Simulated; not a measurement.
# GeS2: the cost of one run

Method: DFT PBE, scalar-relativistic, plane waves, PAW.

## (1) The starting structure

It takes space group P6_3/mmc (No. 194, hexagonal). Conventional cell: a = 6.418 Å, b = 6.418 Å, c = 10.403 Å, α = 90.00°, β = 90.00°, γ = 120.00°. Ge (site symmetry 3m) is surrounded by 4 S at 1.96 Å. S (site symmetry -6m2) is surrounded by 2 Ge at 1.96 Å. S (site symmetry 2/m) is surrounded by 2 Ge at 1.96 Å.

Structure file:

```cif
data_structure
_symmetry_space_group_name_H-M 'P6_3/mmc'
_symmetry_Int_Tables_number 194
_cell_length_a 6.4182
_cell_length_b 6.4182
_cell_length_c 10.4035
_cell_angle_alpha 90.000
_cell_angle_beta 90.000
_cell_angle_gamma 120.000
_cell_volume 371.14
loop_
_atom_site_label
_atom_site_type_symbol
_atom_site_symmetry_multiplicity
_atom_site_Wyckoff_symbol
_atom_site_fract_x
_atom_site_fract_y
_atom_site_fract_z
_atom_site_occupancy
Ge1 Ge 4 f 0.66667 0.33333 0.06134 1
S1 S 2 d 0.66667 0.33333 0.25000 1
S2 S 6 g 0.50000 0.00000 0.00000 1
```

The cell is invented: 4-connected net, bridging atoms on its edges (P6_3/mmc, No. 194). Lengths come from tabulated atomic sizes and are only a guess.

## (2) The guess as it stands, on a coarse mesh

input.yaml reads:

```yaml
crystal:
  lattice:
    - [6.41822963, 0.0, 0.0]
    - [-3.20911482, 5.55834991, 0.0]
    - [0.0, 0.0, 10.40349784]
  atoms:
    - { symbol: Ge, position: [0.66666667, 0.33333333, 0.06134394] }
    - { symbol: Ge, position: [0.33333333, 0.66666667, 0.56134394] }
    - { symbol: Ge, position: [0.66666667, 0.33333333, 0.43865606] }
    - { symbol: Ge, position: [0.33333333, 0.66666667, 0.93865606] }
    - { symbol: S, position: [0.66666667, 0.33333333, 0.25] }
    - { symbol: S, position: [0.5, 0.0, 0.0] }
    - { symbol: S, position: [0.5, 0.5, 0.0] }
    - { symbol: S, position: [0.0, 0.5, 0.0] }
    - { symbol: S, position: [0.0, 0.5, 0.5] }
    - { symbol: S, position: [0.5, 0.5, 0.5] }
    - { symbol: S, position: [0.5, 0.0, 0.5] }
    - { symbol: S, position: [0.33333333, 0.66666667, 0.75] }
basis:
  ecutwfc: 420
kpoints:
  mp_grid: { grid: [3, 3, 2] }
hamiltonian:
  xc: pbe
scf:
  occupations: { method: gaussian, width: 0.1 }
  lower_state_search: "off"
output:
  forces: true
  stress: true
  eigenvalues: true
```

Run with:

```bash
dft run input.yaml --threads 1 --pin off --max-ram 2560MiB --backend cpu --events-out ev --progress --plain --runs-dir out
```

What time and memory should one allow on 1 thread of Arm Neoverse V1, shared host?

About 9.7 s, with a peak of 0.58 GiB.
